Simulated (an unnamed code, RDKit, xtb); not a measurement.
**Isomers of C4H12O2Si, a sample narrowed down**

Which of a sample of isomers of C4H12O2Si is the most stable in the gas at 298.15 K, and what are its properties? The sample is small against all isomers, and the most stable one of this formula need not be in it.

The funnel: GFN2-xTB relaxations, single points with a density functional, relaxations at B3LYP-D3(BJ)/def2-SVP, harmonic vibrations (at GFN2-xTB), and a last energy at a higher level. All values are calculated.

**1. Possible bonding patterns**

Isomers were taken from a list of plausible structures; this is a sample, not all of them. That gives 14 candidates.

| label | SMILES | spin |
| --- | --- | --- |
| c035 | CCCOCO[SiH3] | singlet |
| c037 | CC(C)(C)[SiH](O)O | singlet |
| c084 | CCO[C@H](C)O[SiH3] | singlet |
| c329 | COC[Si@H](C)OC | singlet |
| c372 | CC(C)(C)O[SiH2]O | singlet |
| c615 | CC[C@H](OC)O[SiH3] | singlet |
| c656 | COC(C[SiH3])OC | singlet |
| c677 | CC(C)O[Si@H](C)O | singlet |
| c678 | CCCCO[SiH2]O | singlet |
| c698 | CCOCOC[SiH3] | singlet |
| c714 | CCCO[Si@H](C)O | singlet |
| c832 | COCOCC[SiH3] | singlet |
| c885 | CO[Si](C)(C)OC | singlet |
| c904 | CC[SiH](OC)OC | singlet |

Candidates are built by distance geometry, with a force field where one applies, in up to four conformers (letters a to d).

**2. Cheap relaxation of all starts**

All 49 starts are relaxed the same way. One of them, c037a (taken from a list of plausible isomers, embedded by distance geometry and MMFF94), in full:

The input, start.xyz:

```xyz
19
c037a
C     -1.056186     0.325339     1.076170
C     -0.549991     0.831038    -0.406157
C     -1.662073     1.642631    -1.040967
C     -0.233173    -0.402820    -1.194454
O      1.703245     2.425251    -1.548735
O      0.784159     3.272710     0.780869
Si     1.088526     1.923922    -0.143282
H     -1.322919     1.195713     1.657855
H     -0.246016    -0.259057     1.575845
H     -1.932086    -0.293049     0.939128
H     -1.933071     2.521047    -0.434085
H     -2.569586     1.008895    -1.152624
H     -1.341177     1.985116    -2.016701
H      0.581389    -1.046723    -0.776421
H      0.146412    -0.152343    -2.214042
H     -1.126686    -1.060074    -1.345194
H      2.091728     1.089848     0.535872
H      1.296446     3.260039    -1.872784
H      0.814677     3.136887     1.762463
```

Command:

```bash
xtb start.xyz --gfn 2 --opt
```

Log (excerpt; [...] marks lines left out):

```text
* xtb version 6.7.1
[...]
          :  # basis functions                  46          :
[...]
          :  # electrons                        44          :
[...]
          :  Hamiltonian                  GFN2-xTB          :
[...]
          :  net charge                          0          :
          :  unpaired electrons                  0          :
[...]
   *** convergence criteria satisfied after 12 iterations ***
[...]
   *** GEOMETRY OPTIMIZATION CONVERGED AFTER 35 ITERATIONS ***
[...]
   *** convergence criteria satisfied after 3 iterations ***
[...]
         ::                     SUMMARY                     ::
         :::::::::::::::::::::::::::::::::::::::::::::::::::::
         :: total energy             -24.645771089468 Eh    ::
         :: gradient norm              0.000652771404 Eh/a0 ::
         :: HOMO-LUMO gap              6.621057423973 eV    ::
         ::.................................................::
         :: SCC energy               -24.922382316208 Eh    ::
         :: -> isotropic ES            0.066604375352 Eh    ::
         :: -> anisotropic ES          0.005672506997 Eh    ::
         :: -> anisotropic XC          0.005620269932 Eh    ::
         :: -> dispersion             -0.013490942231 Eh    ::
         :: repulsion energy           0.276611226740 Eh    ::
         :: add. restraining           0.000000000000 Eh    ::
         :: total charge              -0.000000000000 e     ::
         :::::::::::::::::::::::::::::::::::::::::::::::::::::
[...]
        22        2.0000           -0.3730769             -10.1519 (HOMO)
        23                         -0.1297575              -3.5309 (LUMO)
[...]
     #   Z          covCN         q      C6AA      α(0)
     1   6          3.779    -0.108    22.583     6.770
     2   6          3.797    -0.074    21.927     6.668
     3   6          3.778    -0.107    22.577     6.769
     4   6          3.781    -0.111    22.643     6.779
     5   8          1.576    -0.467    22.241     6.364
     6   8          1.576    -0.486    22.649     6.422
     7  14          3.402     0.592   104.170    20.082
     8   1          0.925     0.014     2.831     2.631
     9   1          0.925     0.018     2.765     2.600
    10   1          0.925     0.032     2.557     2.501
    11   1          0.925     0.026     2.648     2.545
    12   1          0.924     0.027     2.628     2.535
    13   1          0.925     0.036     2.508     2.477
    14   1          0.925     0.021     2.722     2.580
[...]
     #   Z sym  total        # sym  WBO       # sym  WBO       # sym  WBO
 ---------------------------------------------------------------------------
     1   6      3.996 --     2      1.018     9      0.991     8      0.991
                            10      0.982
     2   6      3.980 --     4      1.019     1      1.018     3      1.015
                             7      0.814
     3   6      3.997 --     2      1.015    13      0.988    11      0.988
                            12      0.982
     4   6      3.996 --     2      1.019    15      0.992    14      0.991
                            16      0.983
     5   8      2.182 --     7      1.180    18      0.885
     6   8      2.161 --     7      1.149    19      0.894
     7  14      4.013 --     5      1.180     6      1.149    17      0.866
                             2      0.814
     8   1      1.000 --     1      0.991
[...]
molecular dipole:
                 x           y           z       tot (Debye)
 q only:        0.367       0.319       0.439
   full:        0.045       0.245       0.581       1.606
molecular quadrupole (traceless):
[...]
          | TOTAL ENERGY              -24.645771089468 Eh   |
          | GRADIENT NORM               0.000652771404 Eh/α |
          | HOMO-LUMO GAP               6.621057423973 eV   |
           -------------------------------------------------
[...]
```

**3. What the search left**

49 of the 49 relaxations converged. 49 distinct structures remain, the lowest 22 here:

| label | start | SMILES after | spin | energy (kcal/mol) |
| --- | --- | --- | --- | --- |
| c372a | drawn | CC(C)(C)O[SiH2]O | singlet | 0.0 |
| c372b | drawn | CC(C)(C)O[SiH2]O | singlet | 1.8 |
| c678a | drawn | CCCCO[SiH2]O | singlet | 7.2 |
| c678d | drawn | CCCCO[SiH2]O | singlet | 7.6 |
| c678c | drawn | CCCCO[SiH2]O | singlet | 9.0 |
| c678b | drawn | CCCCO[SiH2]O | singlet | 9.1 |
| c677b | drawn | CC(C)O[Si@H](C)O | singlet | 12.1 |
| c677d | drawn | CC(C)O[Si@H](C)O | singlet | 12.5 |
| c037a | drawn | CC(C)(C)[SiH](O)O | singlet | 12.7 |
| c677a | drawn | CC(C)O[Si@H](C)O | singlet | 13.1 |
| c037b | drawn | CC(C)(C)[SiH](O)O | singlet | 13.7 |
| c677c | drawn | CC(C)O[Si@H](C)O | singlet | 14.0 |
| c037c | drawn | CC(C)(C)[SiH](O)O | singlet | 14.7 |
| c714b | drawn | CCCO[Si@H](C)O | singlet | 15.4 |
| c714a | drawn | CCCO[Si@H](C)O | singlet | 16.6 |
| c714c | drawn | CCCO[Si@H](C)O | singlet | 17.4 |
| c714d | drawn | CCCO[Si@H](C)O | singlet | 17.5 |
| c904c | drawn | CC[SiH](OC)OC | singlet | 25.4 |
| c904b | drawn | CC[SiH](OC)OC | singlet | 25.9 |
| c904a | drawn | CC[SiH](OC)OC | singlet | 26.9 |
| c904d | drawn | CC[SiH](OC)OC | singlet | 27.6 |
| c885d | drawn | CO[Si](C)(C)OC | singlet | 33.1 |

**4. Screening with a density functional**

A choice of the minima (the low ones first, few conformers of a pattern, up to a cap) and the lowest that fell apart get a single point at r2SCAN-D4/def2-SVP on the tight-binding geometry, and one at HF/STO-3G for comparison. The lowest singlets are also tried as triplets at the same geometry (label ending in t). Within 30 kcal/mol but not screened, among others: c678c, c678b, c677a, c677c, c037c, c714c, c714d, c904a, c904d. The first, c372a:

The input, input.yaml:

```yaml
crystal:
  periodic: [false, false, false]
  atoms:
    - {symbol: C, position_ang: [2.126782, -0.309080, 0.778925]}
    - {symbol: C, position_ang: [0.618397, -0.430245, 1.023941]}
    - {symbol: C, position_ang: [0.316612, -1.700125, 1.821711]}
    - {symbol: C, position_ang: [-0.129721, -0.457559, -0.309815]}
    - {symbol: O, position_ang: [0.246728, 0.706635, 1.764680]}
    - {symbol: O, position_ang: [-0.812294, 2.615213, 3.087495]}
    - {symbol: Si, position_ang: [-1.173176, 1.216055, 2.353464]}
    - {symbol: H, position_ang: [2.652717, -0.268536, 1.729510]}
    - {symbol: H, position_ang: [2.489755, -1.159508, 0.208893]}
    - {symbol: H, position_ang: [2.338932, 0.603973, 0.228293]}
    - {symbol: H, position_ang: [-0.756034, -1.804605, 1.961048]}
    - {symbol: H, position_ang: [0.693881, -2.573492, 1.296760]}
    - {symbol: H, position_ang: [0.788639, -1.641968, 2.799207]}
    - {symbol: H, position_ang: [0.026591, 0.478867, -0.839169]}
    - {symbol: H, position_ang: [0.228138, -1.277819, -0.925960]}
    - {symbol: H, position_ang: [-1.195107, -0.582440, -0.135198]}
    - {symbol: H, position_ang: [-2.148486, 1.508666, 1.304527]}
    - {symbol: H, position_ang: [-1.721167, 0.301641, 3.355311]}
    - {symbol: H, position_ang: [0.096916, 2.900925, 3.120485]}
basis:
  gaussian: {orbitals: def2-SVP}
total_charge: 0
hamiltonian: {xc: {name: r2SCAN}, dispersion: d4}
scf: {lower_state_search: off}
```

Command:

```bash
dft run input.yaml --threads 4 --pin off --max-ram 7830MiB --events-out events.jsonl --progress --plain --runs-dir runs
```

Log (excerpt; [...] marks lines left out):

```text
Warning: RAYON_NUM_THREADS=4 ignored (pool sized by the plan → 4); use --threads N
Functional definition: r2SCAN
  name "r2SCAN"
[...]
1810 factors; their error is unknown
[...]
mean field -16303.41775877 eV, -599.1395517812 hartree, gradient 4.4e-6 eV, S^2 0.000000; 0 other end points of the search recorded, 0 dependent functions left out
reference -16303.41777133 eV, -599.1395522427 hartree; 33, 33 occupied and 129, 129 virtual orbitals, 1810 factors
Total energy: -16303.53975467 eV, -599.1440350478 hartree
Checks for a lower state left out: stability, starts, cluster_reference, orbital_swaps, neighbouring_geometries, increment
```

It took 2.4 s on 4 threads of Arm Neoverse V1, shared host; peak memory 0.22 GiB.

Relative energies in kcal/mol, each column from its lowest structure that stays in one piece:

| label | SMILES | spin | GFN2-xTB | HF/STO-3G | r2SCAN-D4/def2-SVP |
| --- | --- | --- | --- | --- | --- |
| c037b | CC(C)(C)[SiH](O)O | singlet | 13.7 | 8.0 | 0.0 |
| c037a | CC(C)(C)[SiH](O)O | singlet | 12.7 | 9.0 | 1.0 |
| c677d | CC(C)O[Si@H](C)O | singlet | 12.5 | 0.5 | 2.4 |
| c677b | CC(C)O[Si@H](C)O | singlet | 12.1 | 0.0 | 2.7 |
| c714a | CCCO[Si@H](C)O | singlet | 16.6 | 0.4 | 4.9 |
| c714b | CCCO[Si@H](C)O | singlet | 15.4 | 1.0 | 6.0 |
| c372b | CC(C)(C)O[SiH2]O | singlet | 1.8 | 12.9 | 10.9 |
| c372a | CC(C)(C)O[SiH2]O | singlet | 0.0 | 12.4 | 12.4 |
| c678a | CCCCO[SiH2]O | singlet | 7.2 | 13.1 | 19.4 |
| c678d | CCCCO[SiH2]O | singlet | 7.6 | 14.2 | 20.1 |
| c904b | CC[SiH](OC)OC | singlet | 25.9 | 5.3 | 22.9 |
| c904c | CC[SiH](OC)OC | singlet | 25.4 | 5.5 | 23.3 |
| c037bt | CC(C)(C)[SiH](O)O | triplet | – | – | 166.6 |
| c677dt | CC(C)O[Si@H](C)O | triplet | – | – | 172.8 |

Measured from c037b, GFN2-xTB misplaces c678d by 26 kcal/mol against r2SCAN-D4/def2-SVP, so minima dropped on its energies alone could hide the lowest isomer.

**5. Relaxing the best candidates**

5 candidates are relaxed at B3LYP-D3(BJ)/def2-SVP (chosen among the lowest in one piece, one conformer a pattern). The first, c037b:

The input, input.yaml:

```yaml
crystal:
  periodic: [false, false, false]
  atoms:
    - symbol: C
      position_ang: [-0.426942, -0.044962, -0.558513]
    - symbol: C
      position_ang: [0.353766, -0.378961, 0.712984]
    - symbol: C
      position_ang: [0.685686, -1.874814, 0.702701]
    - symbol: C
      position_ang: [-0.530163, -0.082105, 1.925783]
    - symbol: O
      position_ang: [2.889926, 0.329288, 2.089663]
    - symbol: O
      position_ang: [2.705149, 0.351235, -0.610195]
    - symbol: Si
      position_ang: [1.949712, 0.669695, 0.800094]
    - symbol: H
      position_ang: [-0.699433, 1.007869, -0.575672]
    - symbol: H
      position_ang: [0.175920, -0.254026, -1.438125]
    - symbol: H
      position_ang: [-1.340420, -0.636994, -0.614547]
    - symbol: H
      position_ang: [1.173409, -2.173669, 1.629650]
    - symbol: H
      position_ang: [-0.225606, -2.464166, 0.599248]
    - symbol: H
      position_ang: [1.342802, -2.116546, -0.129667]
    - symbol: H
      position_ang: [-0.827126, 0.964024, 1.937795]
    - symbol: H
      position_ang: [-1.432268, -0.693276, 1.900216]
    - symbol: H
      position_ang: [-0.001088, -0.292351, 2.853145]
    - symbol: H
      position_ang: [1.730678, 2.093097, 1.007828]
    - symbol: H
      position_ang: [3.121696, -0.570405, 2.306010]
    - symbol: H
      position_ang: [3.570923, 0.710555, -0.784054]
basis:
  gaussian: {orbitals: def2-SVP}
scf: {lower_state_search: "off"}
relax: {f_tol: 0.006}
total_charge: 0
hamiltonian: {xc: {name: B3LYP}, dispersion: d3bj}
```

Command:

```bash
dft run input.yaml --threads 4 --pin off --max-ram 7830MiB --events-out events.jsonl --progress --plain --runs-dir runs
```

Log (excerpt; [...] marks lines left out):

```text
Warning: RAYON_NUM_THREADS=4 ignored (pool sized by the plan → 4); use --threads N
[...]
Functional definition: B3LYP
  name "B3LYP"
[...]
1777 factors; integrals over basis functions are off by at most 5.4e-4 eV
[...]
mean field -16309.98677747 eV, -599.3809587658 hartree, gradient 5.7e-6 eV, S^2 0.000000; 0 other end points of the search recorded, 0 dependent functions left out
[...]
reference -16309.98705292 eV, -599.3809688886 hartree; 33, 33 occupied and 129, 129 virtual orbitals, 1777 factors
relax step   1: F+E_penalty+E_count = -16310.82015737 eV  Δ(F+E_penalty+E_count) = +0.000e0 eV  max|allowed force component| = 1.246e0 eV/Å  Δτ_max = 0.0000 Å  (15 SCF iters, accepted)
[...]
relax step   3: F+E_penalty+E_count = -16310.95646567 eV  Δ(F+E_penalty+E_count) = -2.226e-2 eV  max|allowed force component| = 1.992e-1 eV/Å  Δτ_max = 0.0380 Å  (20 SCF iters, accepted)
[...]
Atom 10 at     1.260944    -2.176780     1.598373 Å, force    -0.000072    -0.000031    -0.000471 eV/Å
Atom 11 at    -0.196300    -2.504106     0.639302 Å, force    -0.000622    -0.000364    -0.000215 eV/Å
Atom 12 at     1.341630    -2.127110    -0.182293 Å, force     0.000427     0.001225    -0.000200 eV/Å
Atom 13 at    -0.804075     0.988592     1.987696 Å, force     0.000150     0.000192    -0.000198 eV/Å
Atom 14 at    -1.437991    -0.673634     1.945192 Å, force    -0.001088    -0.000365    -0.000018 eV/Å
Atom 15 at     0.032650    -0.299732     2.882672 Å, force     0.000863    -0.000261     0.000006 eV/Å
Atom 16 at     1.652163     2.103192     0.880146 Å, force     0.000218     0.002499     0.000238 eV/Å
Atom 17 at     3.065065    -0.598103     2.312841 Å, force    -0.001585     0.003755    -0.000479 eV/Å
Atom 18 at     3.591447     0.748387    -0.755045 Å, force     0.000242     0.000139    -0.000309 eV/Å
Dipole moment:     0.128204    -0.144848    -0.045704 e Å
Checks for a lower state left out: stability, starts, cluster_reference, orbital_swaps, neighbouring_geometries, increment
```

It took 29 s on 4 threads of Arm Neoverse V1, shared host; peak memory 0.45 GiB.

Energy change by step (eV): 0.0000, -0.1141, -0.1363, -0.1401, -0.1443, -0.1458, -0.1459, -0.1460, -0.1461.

After the run. Some bond lengths: C1–C2 1.539 Å, C2–C3 1.539 Å, C2–C4 1.539 Å, C2–Si7 1.889 Å, O5–Si7 1.672 Å, O6–Si7 1.672 Å, C1–H8 1.103 Å, C1–H9 1.101 Å, C1–H10 1.105 Å, C3–H11 1.104 Å, C3–H12 1.105 Å, C3–H13 1.101 Å, C4–H14 1.103 Å, C4–H15 1.104 Å, C4–H16 1.102 Å, Si7–H17 1.487 Å. Some angles: C1–C2–C3 109.9°, C1–C2–C4 110.1°, C1–C2–Si7 109.2°, C3–C2–C4 110.0°, C3–C2–Si7 109.1°, C4–C2–Si7 108.5°, C2–Si7–O5 112.2°, C2–Si7–O6 105.4°, O5–Si7–O6 111.6°, C2–C1–H8 111.6°.

**6. The relaxed candidates**

| label | spin | r2SCAN-D4/def2-SVP (kcal/mol) | B3LYP-D3(BJ)/def2-SVP, relaxed (kcal/mol) | time |
| --- | --- | --- | --- | --- |
| c037b | singlet | 0.0 | 0.0 | 29 s |
| c677d | singlet | 2.4 | 1.0 | 65 s |
| c714a | singlet | 4.9 | 3.4 | 84 s |
| c372b | singlet | 10.9 | 8.6 | 88 s |
| c678a | singlet | 19.4 | 17.1 | 79 s |

c037b: Some bond lengths: C1–C2 1.539 Å, C2–C3 1.539 Å, C2–C4 1.539 Å, C2–Si7 1.889 Å, O5–Si7 1.672 Å, O6–Si7 1.672 Å, C1–H8 1.103 Å, C1–H9 1.101 Å, C1–H10 1.105 Å, C3–H11 1.104 Å, C3–H12 1.105 Å, C3–H13 1.101 Å, C4–H14 1.103 Å, C4–H15 1.104 Å, C4–H16 1.102 Å, Si7–H17 1.487 Å. Some angles: C1–C2–C3 109.9°, C1–C2–C4 110.1°, C1–C2–Si7 109.2°, C3–C2–C4 110.0°, C3–C2–Si7 109.1°, C4–C2–Si7 108.5°, C2–Si7–O5 112.2°, C2–Si7–O6 105.4°, O5–Si7–O6 111.6°, C2–C1–H8 111.6°.

c677d: Some bond lengths: C1–C2 1.522 Å, C2–C3 1.527 Å, C2–O5 1.424 Å, C4–Si7 1.856 Å, O5–Si7 1.664 Å, O6–Si7 1.674 Å, C1–H8 1.102 Å, C1–H9 1.100 Å, C1–H10 1.101 Å, C2–H11 1.111 Å, C3–H12 1.100 Å, C3–H13 1.102 Å, C3–H14 1.102 Å, Si7–H15 1.496 Å, C4–H16 1.101 Å, C4–H17 1.101 Å. Some angles: C1–C2–C3 112.8°, C1–C2–O5 108.1°, C3–C2–O5 109.7°, C2–O5–Si7 125.2°, C4–Si7–O5 106.6°, C4–Si7–O6 107.8°, O5–Si7–O6 112.2°, C1–C2–H11 108.3°, C3–C2–H11 108.6°, O5–C2–H11 109.4°.

c714a: Some bond lengths: C1–C2 1.528 Å, C2–C3 1.525 Å, C3–O5 1.418 Å, C4–Si7 1.865 Å, O5–Si7 1.667 Å, O6–Si7 1.671 Å, C1–H8 1.101 Å, C1–H9 1.103 Å, C1–H10 1.101 Å, C2–H11 1.104 Å, C2–H12 1.104 Å, C3–H13 1.104 Å, C3–H14 1.108 Å, Si7–H15 1.486 Å, C4–H16 1.102 Å, C4–H17 1.102 Å. Some angles: C1–C2–C3 113.8°, C2–C3–O5 111.0°, C3–O5–Si7 124.5°, C4–Si7–O5 105.6°, C4–Si7–O6 113.1°, O5–Si7–O6 110.8°, C1–C2–H11 110.1°, C1–C2–H12 109.8°, C3–C2–H11 107.8°, C3–C2–H12 108.5°.

c372b: Some bond lengths: C1–C2 1.532 Å, C2–C3 1.533 Å, C2–C4 1.529 Å, C2–O5 1.438 Å, O5–Si7 1.657 Å, O6–Si7 1.671 Å, C1–H8 1.101 Å, C1–H9 1.101 Å, C1–H10 1.102 Å, C3–H11 1.101 Å, C3–H12 1.101 Å, C3–H13 1.100 Å, C4–H14 1.100 Å, C4–H15 1.101 Å, C4–H16 1.100 Å, Si7–H17 1.486 Å. Some angles: C1–C2–C3 110.6°, C1–C2–C4 110.7°, C1–C2–O5 110.5°, C3–C2–C4 110.9°, C3–C2–O5 108.3°, C4–C2–O5 105.7°, C2–O5–Si7 130.4°, O5–Si7–O6 112.9°, C2–C1–H8 110.5°, C2–C1–H9 110.6°.

**7. Harmonic analysis of the finalists**

The lowest few in one piece go on as finalists (c678a drops out). In this search the thermal terms come from GFN2-xTB at its own nearest minimum. The first, c037b:

The input, start.xyz:

```xyz
19
c037b
C     -0.431938    -0.021099    -0.570094
C      0.342070    -0.385571     0.708608
C      0.713355    -1.879448     0.687461
C     -0.510684    -0.073651     1.951154
O      2.814916     0.322444     2.168333
O      2.773647     0.262563    -0.596497
Si     1.923338     0.644198     0.791550
H     -0.703037     1.047856    -0.589852
H      0.160179    -0.234265    -1.473344
H     -1.370756    -0.600246    -0.631858
H      1.260944    -2.176780     1.598373
H     -0.196300    -2.504106     0.639302
H      1.341630    -2.127110    -0.182293
H     -0.804075     0.988592     1.987696
H     -1.437991    -0.673634     1.945192
H      0.032650    -0.299732     2.882672
H      1.652163     2.103192     0.880146
H      3.065065    -0.598103     2.312841
H      3.591447     0.748387    -0.755045
```

Command:

```bash
xtb start.xyz --gfn 2 --ohess tight
```

Log (excerpt; [...] marks lines left out):

```text
* xtb version 6.7.1
[...]
          :  # basis functions                  46          :
[...]
          :  # electrons                        44          :
[...]
          :  Hamiltonian                  GFN2-xTB          :
[...]
          :  net charge                          0          :
          :  unpaired electrons                  0          :
[...]
   *** convergence criteria satisfied after 12 iterations ***
[...]
   *** GEOMETRY OPTIMIZATION CONVERGED AFTER 11 ITERATIONS ***
[...]
   *** convergence criteria satisfied after 3 iterations ***
[...]
         ::                     SUMMARY                     ::
         :::::::::::::::::::::::::::::::::::::::::::::::::::::
         :: total energy             -24.644114450468 Eh    ::
         :: gradient norm              0.000287494294 Eh/a0 ::
         :: HOMO-LUMO gap              6.589320510231 eV    ::
         ::.................................................::
         :: SCC energy               -24.920232626846 Eh    ::
         :: -> isotropic ES            0.068142533322 Eh    ::
         :: -> anisotropic ES          0.006174548576 Eh    ::
         :: -> anisotropic XC          0.006220388668 Eh    ::
         :: -> dispersion             -0.013463369704 Eh    ::
         :: repulsion energy           0.276118176378 Eh    ::
         :: add. restraining           0.000000000000 Eh    ::
         :: total charge              -0.000000000000 e     ::
         :::::::::::::::::::::::::::::::::::::::::::::::::::::
[...]
        22        2.0000           -0.3748799             -10.2010 (HOMO)
        23                         -0.1327266              -3.6117 (LUMO)
[...]
molecular dipole:
                 x           y           z       tot (Debye)
 q only:        0.592       0.011      -0.017
   full:        0.474      -0.321      -0.013       1.454
molecular quadrupole (traceless):
[...]
          | TOTAL ENERGY              -24.644114450472 Eh   |
          | TOTAL ENTHALPY            -24.476074179276 Eh   |
          | TOTAL FREE ENERGY         -24.522335572768 Eh   |
          | GRADIENT NORM               0.000287473612 Eh/α |
[...]
```

**8. Zero-point energy and free-energy terms**

As xtb prints them, at 298.15 K, with its own treatment of low modes:

| label | SMILES | spin | lowest mode (cm⁻¹) | zero-point (kcal/mol) | G − E (kcal/mol) |
| --- | --- | --- | --- | --- | --- |
| c037b | CC(C)(C)[SiH](O)O | singlet | 38 | 98.1 | 76.4 |
| c677d | CC(C)O[Si@H](C)O | singlet | 13 | 97.5 | 74.5 |
| c714a | CCCO[Si@H](C)O | singlet | 32 | 98.2 | 75.4 |
| c372b | CC(C)(C)O[SiH2]O | singlet | 28 | 97.0 | 75.3 |

[end of part 1 of 2]
